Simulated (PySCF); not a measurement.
# C2H5BCl2 (BCl2Et): the cost of one run

Programs: PySCF 2.14.0, with routines of our own; each step states its level. All values are computed. Atoms count from 0.

## (1) The system as given

10 atoms, charge 0, multiplicity 1; geometry from: GFN2-xTB.

## (2) Magnetic properties: GIAO PBE0/def2-SVP

What the job is given:

```
{"job": {"kind": "mag", "xc": "PBE0", "basis": "def2-SVP"}, "charge": 0, "multiplicity": 1}
B      0.600290     1.135030     0.574980
Cl     2.318110     1.154080     0.563010
Cl    -0.229420     2.636000     0.502200
C     -0.197510    -0.241830     0.586390
C     -0.375140    -0.788910    -0.843530
H     -1.188700    -0.123870     1.027610
H      0.331480    -0.998050     1.169490
H     -0.918050    -1.729740    -0.816770
H     -0.933210    -0.083870    -1.454300
H      0.592150    -0.958850    -1.309080
```

Method: GIAO PBE0/def2-SVP magnetisability, rotational g tensor and spin-rotation constants, non-relativistic, gas phase.

On the command line:

```bash
> OMP_NUM_THREADS=1 python excited_run.py task.json out
```

The driver reads the jobs from task.json and runs them one after another.

Q: Estimate the wall time and peak memory of this first job on 1 thread of Arm Neoverse V1, shared host.

About 11 s, with a peak of 0.46 GiB.
